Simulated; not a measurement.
# C2H5GeO radical: an energy map over two coordinates

A grid of calculations on C2H5GeO, SMILES [CH]=[CH][GeH2][OH], spin multiplicity 2, to see where the energy is lowest and how it rises around there.

Method: UKS SPW92 (LDA)/def2-TZVP; program: unnamed code.

## Step 1: The starting structure

SMILES `[CH]=[CH][GeH2][OH]`, 9 atoms, charge 0, spin multiplicity 2.

Atoms are counted from 1 here; the program's logs count them from 0.

Bond lengths: C1–C2 1.316 Å, C1–H5 1.100 Å, C2–Ge3 1.968 Å, C2–H6 1.114 Å, Ge3–O4 1.807 Å, Ge3–H7 1.549 Å, Ge3–H8 1.554 Å, O4–H9 0.975 Å. Angles: C2–C1–H5 140.7°, C1–C2–Ge3 120.7°, C1–C2–H6 122.5°, Ge3–C2–H6 116.8°, C2–Ge3–O4 110.1°, C2–Ge3–H7 110.9°, C2–Ge3–H8 108.7°, O4–Ge3–H7 102.6°, O4–Ge3–H8 111.3°, H7–Ge3–H8 113.2°, Ge3–O4–H9 110.3°.

As a file:

```xyz
9
C2H5GeO
C    -0.2419    1.2573   -1.4766
C     0.3490    0.9209   -0.3505
Ge    0.3194   -0.9420    0.2829
O    -0.6593   -1.0679    1.7966
H    -0.4301    2.1371   -2.1088
H     0.8677    1.6634    0.2988
H     1.7259   -1.3891    0.7528
H    -0.2644   -1.8413   -0.8423
H    -1.5775   -0.7847    1.6301
```

This geometry comes from a loose relaxation at PBE in a small basis, which is not shown.

## Step 2: Geometry optimisation

Contents of input.yaml:

```yaml
crystal:
  periodic: [false, false, false]
  atoms:
    - { symbol: C, position_ang: [-0.241948, 1.25734, -1.47662] }
    - { symbol: C, position_ang: [0.349026, 0.920885, -0.350489] }
    - { symbol: Ge, position_ang: [0.319396, -0.942025, 0.282912] }
    - { symbol: O, position_ang: [-0.659302, -1.067855, 1.796619] }
    - { symbol: H, position_ang: [-0.430068, 2.137126, -2.108826] }
    - { symbol: H, position_ang: [0.86772, 1.663372, 0.298844] }
    - { symbol: H, position_ang: [1.725872, -1.389114, 0.752758] }
    - { symbol: H, position_ang: [-0.264448, -1.84133, -0.842296] }
    - { symbol: H, position_ang: [-1.577548, -0.784699, 1.6301] }
magnetization:
  spin_polarized: true
  initial_magnetization: 1
basis:
  gaussian: { orbitals: def2-TZVP }
hamiltonian:
  xc: lda
output:
  forces: true
relax:
  f_tol: 0.003
  max_steps: 120
```

On the command line:

```bash
> dft run input.yaml --threads 1 --pin off --max-ram 2560MiB --backend cpu --events-out ev --progress --plain --runs-dir out
```

Standard output, shortened:

```text
Warning: RAYON_NUM_THREADS=1 ignored (pool sized by the plan → 1); use --threads N
[...]
Functional definition: SPW92
[...]
1089 factors; their error is unknown
[...]
mean field -60598.85122495 eV, -2226.9667071403 hartree, gradient 2.9e-5 eV, S^2 0.756025; 0 other end points of the search recorded, 0 dependent functions left out
[...]
reference -60598.85126291 eV, -2226.9667085353 hartree; 29, 28 occupied and 142, 143 virtual orbitals, 1089 factors
relax step   1: F+E_penalty+E_count = -60598.85122495 eV  Δ(F+E_penalty+E_count) = +0.000e0 eV  max|allowed force component| = 1.041e0 eV/Å  Δτ_max = 0.0000 Å  (34 SCF iters, accepted)
[...]
relax step   7: F+E_penalty+E_count = -60598.88874673 eV  Δ(F+E_penalty+E_count) = -4.156e-5 eV  max|allowed force component| = 6.085e-3 eV/Å  Δτ_max = 0.0101 Å  (34 SCF iters, accepted)
[...]
relax step   8: F+E_penalty+E_count = -60598.88875173 eV  Δ(F+E_penalty+E_count) = -4.999e-6 eV  max|allowed force component| = 2.424e-3 eV/Å  Δτ_max = 0.0018 Å  (27 SCF iters, accepted)
1089 factors; their error is unknown
mean field -60598.88875173 eV, -2226.9680862241 hartree, gradient 1.4e-5 eV, S^2 0.755346; 1 other end points of the search recorded, 0 dependent functions left out
[...]
reference -60598.88878949 eV, -2226.9680876116 hartree; 29, 28 occupied and 142, 143 virtual orbitals, 1089 factors
Total energy: -60598.88878949 eV, -2226.9680876116 hartree
Atom 0 at    -0.202391     1.232845    -1.468517 Å, force    -0.002424    -0.000565    -0.001127 eV/Å
Atom 1 at     0.329700     0.919013    -0.332880 Å, force     0.000857     0.000237     0.001254 eV/Å
Atom 2 at     0.320357    -0.927511     0.271113 Å, force    -0.000257    -0.000346    -0.000427 eV/Å
Atom 3 at    -0.623958    -1.039162     1.775618 Å, force     0.000356     0.000157    -0.000802 eV/Å
Atom 4 at    -0.398578     2.084986    -2.121813 Å, force     0.001021     0.000050    -0.000092 eV/Å
Atom 5 at     0.794076     1.656284     0.351340 Å, force     0.000129    -0.000359     0.000776 eV/Å
Atom 6 at     1.719325    -1.390526     0.713520 Å, force     0.001171     0.000207     0.000131 eV/Å
Atom 7 at    -0.298248    -1.800769    -0.840183 Å, force    -0.000241     0.000177     0.000250 eV/Å
Atom 8 at    -1.551582    -0.781460     1.634804 Å, force    -0.000612     0.000442     0.000036 eV/Å
Dipole moment:    -0.087531     0.255475    -0.189853 e Å
```

Run time: 44 s. Hardware: 1 thread of Arm Neoverse V2, shared host; peak memory 0.22 GiB.

The steps of the relaxation:

| step | energy from step 1 (eV) | largest force component (eV/Å) |
| --- | --- | --- |
| 1 | 0.0000 | 1.0407 |
| 2 | -0.0327 | 0.2545 |
| 3 | -0.0354 | 0.1311 |
| 4 | -0.0362 | 0.0846 |
| 5 | -0.0373 | 0.0333 |
| 6 | -0.0375 | 0.0107 |
| 7 | -0.0375 | 0.0061 |
| 8 | -0.0375 | 0.0024 |

Bond lengths before and after, largest changes first:

```
  bond  before (Å)  after (Å)  change (Å)
Ge3–O4       1.807      1.780      -0.027
C2–Ge3       1.968      1.943      -0.025
 C1–C2       1.316      1.293      -0.023
Ge3–H8       1.554      1.543      -0.011
Ge3–H7       1.549      1.539      -0.010
 C1–H5       1.100      1.092      -0.008
 C2–H6       1.114      1.108      -0.007
 O4–H9       0.975      0.973      -0.002
```

## Step 3: Setting up the map

First coordinate, umbrella angle at C2 (between each of its bonds and their common axis; 90 is planar): 9 values from 66 to 114 °. Second coordinate, change of the bonds C2–C1, C2–Ge3, C2–H6, all alike: 9 values from −0.159 to 0.246 Å.

Nothing else is relaxed (all other coordinates rigid). Energies count from the relaxed molecule at the same level. Points are written as (first, second).

Below, 3 of the grid's runs; all are launched alike.

## Step 4: The run at (84°, 0.043 Å)

Contents of input.yaml:

```yaml
crystal:
  periodic: [false, false, false]
  atoms:
    - { symbol: C, position_ang: [-0.08856, 1.220193, -1.565219] }
    - { symbol: C, position_ang: [0.3297, 0.919013, -0.33288] }
    - { symbol: Ge, position_ang: [0.51127, -0.989752, 0.183961] }
    - { symbol: O, position_ang: [-0.370325, -1.263302, 1.705701] }
    - { symbol: H, position_ang: [-0.199949, 2.057462, -2.256597] }
    - { symbol: H, position_ang: [0.920194, 1.662346, 0.317711] }
    - { symbol: H, position_ang: [1.95994, -1.343259, 0.562918] }
    - { symbol: H, position_ang: [-0.060813, -1.859605, -0.954595] }
    - { symbol: H, position_ang: [-1.321543, -1.085581, 1.604085] }
magnetization:
  spin_polarized: true
  initial_magnetization: 1
basis:
  gaussian: { orbitals: def2-TZVP }
hamiltonian:
  xc: lda
output:
  forces: true
```

On the command line:

```bash
> dft run input.yaml --threads 1 --pin off --max-ram 2560MiB --backend cpu --events-out ev --progress --plain --runs-dir out
```

Standard output, shortened:

```text
Warning: RAYON_NUM_THREADS=1 ignored (pool sized by the plan → 1); use --threads N
[...]
[... 1 set-up line as earlier in the session ...]
[...]
1089 factors; their error is unknown
[...]
mean field -60598.73733803 eV, -2226.9625218731 hartree, gradient 3.3e-5 eV, S^2 0.756655; 0 other end points of the search recorded, 0 dependent functions left out
[...]
reference -60598.73737651 eV, -2226.9625232873 hartree; 29, 28 occupied and 142, 143 virtual orbitals, 1089 factors
Total energy: -60598.73737651 eV, -2226.9625232873 hartree
Atom 0 at    -0.088560     1.220193    -1.565219 Å, force     0.629251    -0.590410     2.372057 eV/Å
Atom 1 at     0.329700     0.919013    -0.332880 Å, force     0.517769     0.547076    -1.742133 eV/Å
Atom 2 at     0.511270    -0.989752     0.183961 Å, force    -0.313648     0.633302    -0.052503 eV/Å
Atom 3 at    -0.370325    -1.263302     1.705701 Å, force     0.020980    -0.046913    -0.005529 eV/Å
Atom 4 at    -0.199949     2.057462    -2.256597 Å, force    -0.025211     0.038109     0.026727 eV/Å
Atom 5 at     0.920194     1.662346     0.317711 Å, force    -0.835653    -0.656555    -0.566146 eV/Å
Atom 6 at     1.959940    -1.343259     0.562918 Å, force    -0.001995     0.062172    -0.022519 eV/Å
Atom 7 at    -0.060813    -1.859605    -0.954595 Å, force     0.001607     0.009783    -0.010186 eV/Å
Atom 8 at    -1.321543    -1.085581     1.604085 Å, force     0.006901     0.003436     0.000232 eV/Å
Dipole moment:    -0.055782     0.227856    -0.204272 e Å
```

Run time: 4.9 s. Hardware: 1 thread of Arm Neoverse V2, shared host; peak memory 0.21 GiB.

That is 3.5 kcal/mol from the zero.

## Step 5: The run at (108°, 0.246 Å)

Contents of input.yaml:

```yaml
crystal:
  periodic: [false, false, false]
  atoms:
    - { symbol: C, position_ang: [-0.686015, 1.342847, -1.408303] }
    - { symbol: C, position_ang: [0.3297, 0.919013, -0.33288] }
    - { symbol: Ge, position_ang: [-0.268296, -0.961993, 0.613241] }
    - { symbol: O, position_ang: [-1.303292, -0.60073, 2.015384] }
    - { symbol: H, position_ang: [-1.096147, 2.223079, -1.906715] }
    - { symbol: H, position_ang: [0.505729, 1.83623, 0.647265] }
    - { symbol: H, position_ang: [0.929491, -1.685226, 1.253131] }
    - { symbol: H, position_ang: [-1.021323, -1.814217, -0.429302] }
    - { symbol: H, position_ang: [-2.12019, -0.144745, 1.748025] }
magnetization:
  spin_polarized: true
  initial_magnetization: 1
basis:
  gaussian: { orbitals: def2-TZVP }
hamiltonian:
  xc: lda
output:
  forces: true
```

On the command line:

```bash
> dft run input.yaml --threads 1 --pin off --max-ram 2560MiB --backend cpu --events-out ev --progress --plain --runs-dir out
```

Standard output, shortened:

```text
Warning: RAYON_NUM_THREADS=1 ignored (pool sized by the plan → 1); use --threads N
[...]
[... 1 set-up line as earlier in the session ...]
[...]
1089 factors; their error is unknown
[...]
mean field -60596.38610715 eV, -2226.8761157319 hartree, gradient 1.4e-5 eV, S^2 0.772019; 0 other end points of the search recorded, 0 dependent functions left out
[...]
reference -60596.38614690 eV, -2226.8761171930 hartree; 29, 28 occupied and 142, 143 virtual orbitals, 1089 factors
Total energy: -60596.38614690 eV, -2226.8761171930 hartree
Atom 0 at    -0.686015     1.342847    -1.408303 Å, force     5.018373    -2.454280     5.426983 eV/Å
Atom 1 at     0.329700     0.919013    -0.332880 Å, force    -5.852618     2.673081    -1.128561 eV/Å
Atom 2 at    -0.268296    -0.961993     0.613241 Å, force     0.754282     1.635003    -0.986655 eV/Å
Atom 3 at    -1.303292    -0.600730     2.015384 Å, force     0.193114     0.081866    -0.234208 eV/Å
Atom 4 at    -1.096147     2.223079    -1.906715 Å, force     0.180976     0.243278    -0.093552 eV/Å
Atom 5 at     0.505729     1.836230     0.647265 Å, force    -0.244009    -2.365551    -2.917546 eV/Å
Atom 6 at     0.929491    -1.685226     1.253131 Å, force    -0.002672     0.084025    -0.014531 eV/Å
Atom 7 at    -1.021323    -1.814217    -0.429302 Å, force    -0.008094     0.073305    -0.034231 eV/Å
Atom 8 at    -2.120190    -0.144745     1.748025 Å, force    -0.039351     0.029271    -0.017698 eV/Å
Dipole moment:    -0.237840     0.154869    -0.119459 e Å
```

It took 5.2 s on 1 thread of Arm Neoverse V2, shared host; peak memory 0.21 GiB.

That is 57.7 kcal/mol from the zero.

## Step 6: The run at (90°, −0.007 Å)

Contents of input.yaml:

```yaml
crystal:
  periodic: [false, false, false]
  atoms:
    - { symbol: C, position_ang: [-0.194291, 1.230282, -1.465036] }
    - { symbol: C, position_ang: [0.3297, 0.919013, -0.33288] }
    - { symbol: Ge, position_ang: [0.328257, -0.922182, 0.264944] }
    - { symbol: O, position_ang: [-0.613727, -1.040749, 1.770381] }
    - { symbol: H, position_ang: [-0.386982, 2.081846, -2.120123] }
    - { symbol: H, position_ang: [0.79562, 1.650891, 0.34475] }
    - { symbol: H, position_ang: [1.729559, -1.380744, 0.704595] }
    - { symbol: H, position_ang: [-0.288367, -1.795412, -0.847476] }
    - { symbol: H, position_ang: [-1.542517, -0.786331, 1.631286] }
magnetization:
  spin_polarized: true
  initial_magnetization: 1
basis:
  gaussian: { orbitals: def2-TZVP }
hamiltonian:
  xc: lda
output:
  forces: true
```

On the command line:

```bash
> dft run input.yaml --threads 1 --pin off --max-ram 2560MiB --backend cpu --events-out ev --progress --plain --runs-dir out
```

Standard output, shortened:

```text
Warning: RAYON_NUM_THREADS=1 ignored (pool sized by the plan → 1); use --threads N
[...]
[... 1 set-up line as earlier in the session ...]
[...]
1089 factors; their error is unknown
[...]
mean field -60598.88573626 eV, -2226.9679754076 hartree, gradient 3.0e-5 eV, S^2 0.755168; 0 other end points of the search recorded, 0 dependent functions left out
[...]
reference -60598.88577407 eV, -2226.9679767970 hartree; 29, 28 occupied and 142, 143 virtual orbitals, 1089 factors
Total energy: -60598.88577407 eV, -2226.9679767970 hartree
Atom 0 at    -0.194291     1.230282    -1.465036 Å, force    -0.206476     0.123881    -0.423795 eV/Å
Atom 1 at     0.329700     0.919013    -0.332880 Å, force     0.130502    -0.145439     0.229680 eV/Å
Atom 2 at     0.328257    -0.922182     0.264944 Å, force    -0.007488    -0.109541     0.038228 eV/Å
Atom 3 at    -0.613727    -1.040749     1.770381 Å, force    -0.003423    -0.003941     0.006620 eV/Å
Atom 4 at    -0.386982     2.081846    -2.120123 Å, force    -0.002149    -0.003280    -0.002235 eV/Å
Atom 5 at     0.795620     1.650891     0.344750 Å, force     0.085301     0.143384     0.149795 eV/Å
Atom 6 at     1.729559    -1.380744     0.704595 Å, force     0.002780    -0.002059     0.000555 eV/Å
Atom 7 at    -0.288367    -1.795412    -0.847476 Å, force     0.000630    -0.002680     0.000913 eV/Å
Atom 8 at    -1.542517    -0.786331     1.631286 Å, force     0.000322    -0.000325     0.000239 eV/Å
Dipole moment:    -0.085886     0.258361    -0.191185 e Å
```

It took 4.9 s on 1 thread of Arm Neoverse V2, shared host; peak memory 0.21 GiB.

On the map this point reads 0.07 kcal/mol.

## Step 7: The map

81 points were computed. Energies in kcal/mol, from the relaxed molecule at the same level:

```
change of the bonds C2–C1, C2–Ge3, C2–H6, all alike (Å) ↓, umbrella angle at C2 (between each of its bonds and their common axis; 90 is planar) (°) →    66    72    78    84    90    96   102   108   114
                                                                                                                                                0.246  62.5  58.5  55.7  54.1  53.5  53.8  55.2  57.7  61.5
                                                                                                                                                0.195  47.7  42.8  39.4  37.4  36.6  37.1  38.9  42.1  46.8
                                                                                                                                                0.145  35.3  29.5  25.4  22.9  22.0  22.7  24.9  28.8  34.4
                                                                                                                                                0.094  25.6  18.8  14.0  11.2  10.1  10.9  13.6  18.1  24.7
                                                                                                                                                0.043  20.0  12.3   6.8   3.5   2.3   3.3   6.4  11.6  19.3
                                                                                                                                               −0.007  20.1  11.2   5.1   1.4   0.1   1.2   4.7  10.7  19.3
                                                                                                                                               −0.058  27.4  17.6  10.7   6.5   5.1   6.4  10.3  17.1  26.8
                                                                                                                                               −0.109  44.5  33.6  25.9  21.4  19.8  21.2  25.7  33.2  43.9
                                                                                                                                               −0.159  73.6  61.6  53.2  48.2  46.5  48.1  53.0  61.2  73.1
```

On the same grid, dipole moment (D):

```
change of the bonds C2–C1, C2–Ge3, C2–H6, all alike (Å) ↓, umbrella angle at C2 (between each of its bonds and their common axis; 90 is planar) (°) →    66    72    78    84    90    96   102   108   114
                                                                                                                                                0.246  1.48  1.30  1.14  1.03  1.02  1.11  1.28  1.48  1.68
                                                                                                                                                0.195  1.53  1.38  1.24  1.15  1.15  1.22  1.36  1.54  1.72
                                                                                                                                                0.145  1.59  1.46  1.34  1.27  1.27  1.33  1.45  1.61  1.76
                                                                                                                                                0.094  1.66  1.54  1.44  1.39  1.39  1.44  1.55  1.68  1.82
                                                                                                                                                0.043  1.73  1.62  1.54  1.49  1.50  1.55  1.64  1.76  1.87
                                                                                                                                               −0.007  1.79  1.70  1.63  1.59  1.60  1.65  1.73  1.83  1.93
                                                                                                                                               −0.058  1.86  1.78  1.71  1.68  1.69  1.74  1.82  1.91  2.00
                                                                                                                                               −0.109  1.93  1.85  1.79  1.77  1.78  1.83  1.90  1.99  2.07
                                                                                                                                               −0.159  2.00  1.92  1.86  1.84  1.86  1.91  1.98  2.06  2.14
```

## Step 8: What came out

| quantity | value |
| --- | --- |
| lowest point | (90°, −0.007 Å), 0.07 kcal/mol |
| highest computed point | (66°, −0.159 Å), 73.5 kcal/mol above the lowest |
| dipole moment (D) | 1.02 at (90°, 0.246 Å) to 2.14 at (114°, −0.159 Å); 1.60 at the lowest point |
| time for the whole task | 8.8 min on 1 thread, shared host |

**Reading.** The lowest computed point is at (90°, −0.007 Å), 0.07 kcal/mol from the relaxed molecule at the same level. The grid is coarse, so the true minimum lies between grid points and may sit elsewhere than the lowest one. No other kind of well shows on this grid. The highest computed point, (66°, −0.159 Å), lies 73.5 kcal/mol above the lowest. Round the minimum the two coordinates are nearly uncoupled.
